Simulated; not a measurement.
# Y: response to a displaced atom

Y is deformed so: atom 2 (Y) moved by (0.050, 0.000, 0.000) Å. What stress and forces result, by LAPW, PAW and all-electron datasets made for the crystal?

Program: an electronic-structure code. Level of theory: DFT PBE, scalar-relativistic. These are calculated values, not measurements.

1 further run of the same task is left out (set aside as unsound or not needed).

**1. The starting structure**

Symmetry: P6_3/mmc, No. 194, hexagonal system. Conventional cell: a = 3.653 Å, b = 3.653 Å, c = 5.695 Å, α = 90.00°, β = 90.00°, γ = 120.00°. Y (site symmetry -6m2) has 12 Y at 3.54 to 3.65 Å as nearest neighbours.

Structure file:

```cif
data_structure
_symmetry_space_group_name_H-M 'P 1'
_symmetry_Int_Tables_number 1
_cell_length_a 3.6534
_cell_length_b 3.6534
_cell_length_c 5.6948
_cell_angle_alpha 90.000
_cell_angle_beta 90.000
_cell_angle_gamma 120.000
_cell_volume 65.83
loop_
_atom_site_label
_atom_site_type_symbol
_atom_site_fract_x
_atom_site_fract_y
_atom_site_fract_z
_atom_site_occupancy
Y1 Y 0.33333 0.66667 0.25000 1
Y2 Y 0.66667 0.33333 0.75000 1
```

Atoms are numbered in the order of the input: Y1, Y2.

**2. The deformed structure**

Space group P6_3/mmc before, P2_1/m after.

**3. Full-potential LAPW**

Contents of input.yaml:

```yaml
crystal:
  lattice:
    - [3.6533625718, 0.0, 0.0]
    - [-1.8266812859, 3.1639047964, 0.0]
    - [0.0, 0.0, 5.6947520381]
  atoms:
    - { symbol: "Y", position: [0.3333333333, 0.6666666667, 0.25] }
    - { symbol: "Y", position: [0.6803526885, 0.3333333333, 0.75] }
kpoints:
  mp_grid: { grid: [14, 14, 8] }
scf:
  occupations: { method: fermi_dirac, width: 0.08 }
hamiltonian:
  xc: pbe
  pseudopotentials: { kind: all_electron, lapw: { basis_error: 0.0005 } }
output:
  forces: true
  stress: true
  eigenvalues: true
```

The log of the run, cut to the lines that bear on the results:

```text
LAPW: plane waves up to 6.199 Å⁻¹, error target 5.0e-4 eV per atom; small_component_spin mean_spin; Y in spheres of 1.759 Å, 21 of its electrons in bands, Dirac shells []
[...]
Pseudopotentials: kind: all_electron
Pseudopotential: Y, LAPW, valence charge 21, Koelling and Harmon's equation, gaussian nucleus
Functional definition: PBE
[...]
Crystal: 2 atoms, lattice volume = 65.825 Å³
Basis set: ecut = 146.3891032740178 eV, 263 PW (Γ), exchange–correlation at level 2
Bands: 26, of which v1, the nominal top of the filled ones, is band 21 counted from 1 (20 counted from 0)
Symmetry: 4 space group operations
Space group: P21/m (ITA 11), of the structure as read, at distance tolerance 4.0e-5 Å
k-points: 500 of 1568
[...]
SCF iter   1: F=—  HF=-184238.713245 eV  |F-HF|=—  |Δ(HF+E_count)|=         —  Δρ=9.45e-3  dr2=6.70e-2  ethr=1.58e-4  ⟨swp⟩=3.0  Hψ=81757  notcnv=0
[...]
the basis was enlarged: its passes take 246.6 KiB over the memory plan, 1 of 1 planned eigensolver slots
[...]
SCF iter   8: F=-184238.673470 eV  HF=-184238.673470 eV  |F-HF|=4.16e-9  |Δ(HF+E_count)|=   1.87e-8  Δρ=5.00e-6  dr2=2.39e-8  ethr=4.85e-10  ⟨swp⟩=3.0  Hψ=41730  notcnv=0
[...]
SCF converged after 8 iterations
Free energy (F): -184238.673470 eV
[...]
E sigma→0 (E₀):  -184238.633599 eV
Entropy (-TS):   -0.079742 eV (-39.871 meV/atom)
Fermi energy:    10.762885 eV
[...]
--- Forces (eV/Å), atoms counted from 1 ---
  atom   1  Y      0.06242482     0.00128803     0.00000000
  atom   2  Y     -0.06242482    -0.00128803     0.00000000
[...]
--- Stress (GPa, compression-positive) ---
       -0.009233       0.182593       0.000000
        0.182593      -0.005929       0.000000
        0.000000       0.000000      -0.010101
  P = ⅓ Tr σ = -0.0084 GPa (-0.084 kbar)
--- Band table (eV; the first three rows and the last of 500) ---
[...]
```

It took 75 s on 1 thread, shared host.

In short: pressure -0.01 GPa; no gap; largest force 0.062 eV/Å.

**4. Frozen-core PAW**

Edit input.yaml of step 3 so:

```diff
@@ -14,3 +14,3 @@
   xc: pbe
-  pseudopotentials: { kind: all_electron, lapw: { basis_error: 0.0005 } }
+  pseudopotentials: { kind: paw }
 output:
@@ -19 +19,2 @@
   eigenvalues: true
+  efg: { contact_densities: true }
```

The log of the run, cut to the lines that bear on the results:

```text
Y: output.efg is read without spin–orbit coupling, which moves field gradients at and beside such atoms by some per cent and up to a factor of two; PAW files take it under magnetization.noncollinear and magnetization.spin_orbit
[...]
Pseudopotentials: kind: paw
Pseudopotential: Y, paw, valence charge 11, recommended cutoff 420 eV (normal)
[... 1 set-up line as earlier in the session ...]
[...]
Crystal: 2 atoms, lattice volume = 65.825 Å³
Basis set: ecut = 420 eV, 1255 PW (Γ), exchange–correlation on 50×50×80 points (8 copies of the dense FFT grid, shifted against one another)
Bands: 15, of which v1, the nominal top of the filled ones, is band 11 counted from 1 (10 counted from 0)
[... 2 set-up lines as earlier in the session ...]
k-points: 500 of 1568
[...]
--- Forces (eV/Å), atoms counted from 1 ---
  atom   1  Y      0.06242636     0.00128804     0.00000000
  atom   2  Y     -0.06242636    -0.00128804     0.00000000
[...]
--- Stress (GPa, compression-positive) ---
       -0.009673       0.182599       0.000000
        0.182599      -0.006365       0.000000
        0.000000       0.000000      -0.010703
  P = ⅓ Tr σ = -0.0089 GPa (-0.089 kbar)
--- PAW observables at the nuclei: V_zz in 10²¹ V/m², potentials from the cell's mean, atoms counted from 1 ---
  atom   1  Y  V_zz =    +3.151661   η = 0.1562   by run symmetry: allowed
            electrostatic potential = -5714.334269 V   contact ρ = 443910.867286 e/Å³
  atom   2  Y  V_zz =    +3.151661   η = 0.1562   by run symmetry: allowed
            electrostatic potential = -5714.334269 V   contact ρ = 443910.867286 e/Å³
--- Band table (eV; the first three rows and the last of 500) ---
  k-point 0: bands = ["-33.3467", "-33.2715", "-13.6395", "-13.1696", "-13.1581", "-13.0753", "-13.0691", "-13.0375", "4.6666", "7.4800", "10.2262", "11.0320", "11.0728", "11.3834", "11.6418"]
[...]
```

Run time: 18 s. Hardware: 1 thread, shared host.

In short: pressure -0.01 GPa; no gap; largest force 0.062 eV/Å; Vzz Y1 3.15 (η = 0.16) (10²¹ V/m²).

**5. All-electron PAW on datasets made for the crystal**

Edit input.yaml of step 4 so:

```diff
@@ -14,3 +14,3 @@
   xc: pbe
-  pseudopotentials: { kind: paw }
+  pseudopotentials: { kind: all_electron, datasets: crystal }
 output:
```

The log of the run, cut to the lines that bear on the results:

```text
[...]
band count auto-derived: 21 (N_el = 22.0; filled up to band 11; 15 by the electrons, moments and atoms)
Y: output.efg is read without spin–orbit coupling, which moves field gradients at and beside such atoms by some per cent and up to a factor of two; PAW files take it under magnetization.noncollinear and magnetization.spin_orbit
[...]
[... 1 set-up line as earlier in the session ...]
Pseudopotential: Y, paw, valence charge 11, recommended cutoff 200 eV (normal), Koelling and Harmon's equation, gaussian nucleus
[... 1 set-up line as earlier in the session ...]
[...]
Crystal: 2 atoms, lattice volume = 65.825 Å³
Basis set: ecut = 200 eV, 439 PW (Γ), exchange–correlation on 36×36×54 points (8 copies of the dense FFT grid, shifted against one another)
Bands: 21, of which v1, the nominal top of the filled ones, is band 11 counted from 1 (10 counted from 0)
[... 1 set-up line as earlier in the session ...]
[...]
  atom   1  Y      0.06242941     0.00128928     0.00000000
  atom   2  Y     -0.06242941    -0.00128928     0.00000000
[...]
--- Stress (GPa, compression-positive) ---
       -0.010996       0.182596       0.000000
        0.182596      -0.007698       0.000000
        0.000000       0.000000      -0.012281
  P = ⅓ Tr σ = -0.0103 GPa (-0.103 kbar)
--- PAW observables at the nuclei: V_zz in 10²¹ V/m², potentials from the cell's mean, atoms counted from 1 ---
  atom   1  Y  V_zz =    +3.089302   η = 0.1567   by run symmetry: allowed
            electrostatic potential = -5714.304345 V   contact ρ = 443979.852216 e/Å³
  atom   2  Y  V_zz =    +3.089302   η = 0.1567   by run symmetry: allowed
            electrostatic potential = -5714.304345 V   contact ρ = 443979.852216 e/Å³
--- Band table (eV; the first three rows and the last of 500) ---
  k-point 0: bands = ["-31.8906", "-31.8154", "-12.1830", "-11.7133", "-11.7018", "-11.6190", "-11.6128", "-11.5809", "6.1229", "8.9364", "11.6825", "12.4884", "12.5293", "12.8399", "13.0982", "13.1689", "13.4400", "13.5985", "15.3451"]
[...]
```

Wall time 46 s (1 thread, shared host).

In short: pressure -0.01 GPa; no gap; largest force 0.062 eV/Å; Vzz Y1 3.09 (η = 0.16) (10²¹ V/m²).

**6. Stress and forces compared**

Stress (GPa, compression positive):

| method | xx | yy | zz | yz | xz | xy |
| --- | --- | --- | --- | --- | --- | --- |
| LAPW | -0.01 | -0.01 | -0.01 | 0.00 | 0.00 | 0.18 |
| PAW | -0.01 | -0.01 | -0.01 | 0.00 | 0.00 | 0.18 |
| crystal datasets | -0.01 | -0.01 | -0.01 | 0.00 | 0.00 | 0.18 |

Forces (eV/Å):

| atom | LAPW x | LAPW y | LAPW z | PAW x | PAW y | PAW z | crystal datasets x | crystal datasets y | crystal datasets z |
| --- | --- | --- | --- | --- | --- | --- | --- | --- | --- |
| Y1 | 0.062 | 0.001 | 0.000 | 0.062 | 0.001 | 0.000 | 0.062 | 0.001 | 0.000 |
| Y2 | -0.062 | -0.001 | 0.000 | -0.062 | -0.001 | 0.000 | -0.062 | -0.001 | 0.000 |

| method | pressure (GPa) | largest force (eV/Å) | Vzz Y1 (10²¹ V/m²) | SCF cycles, all passes | time |
| --- | --- | --- | --- | --- | --- |
| LAPW | -0.01 | 0.062 | – | 8 | 75 s |
| PAW | -0.01 | 0.062 | 3.15 | 6 | 18 s |
| crystal datasets | -0.01 | 0.062 | 3.09 | 7 | 46 s |

**7. Outcome**

```
                                 quantity                                              value
                                 pressure  LAPW -0.01, PAW -0.01, crystal datasets -0.01 GPa
largest shear or deviatoric stress (LAPW)                                           0.18 GPa
               force on Y2 along the move                                        -0.062 eV/Å
```

**Reading.** No run of the undeformed cell stands beside it, so the pressure holds what the given cell had before the change. PAW: stress within 0.01 GPa of LAPW, forces within 1 meV/Å. Crystal datasets: stress within 0.01 GPa of LAPW, forces within 1 meV/Å.
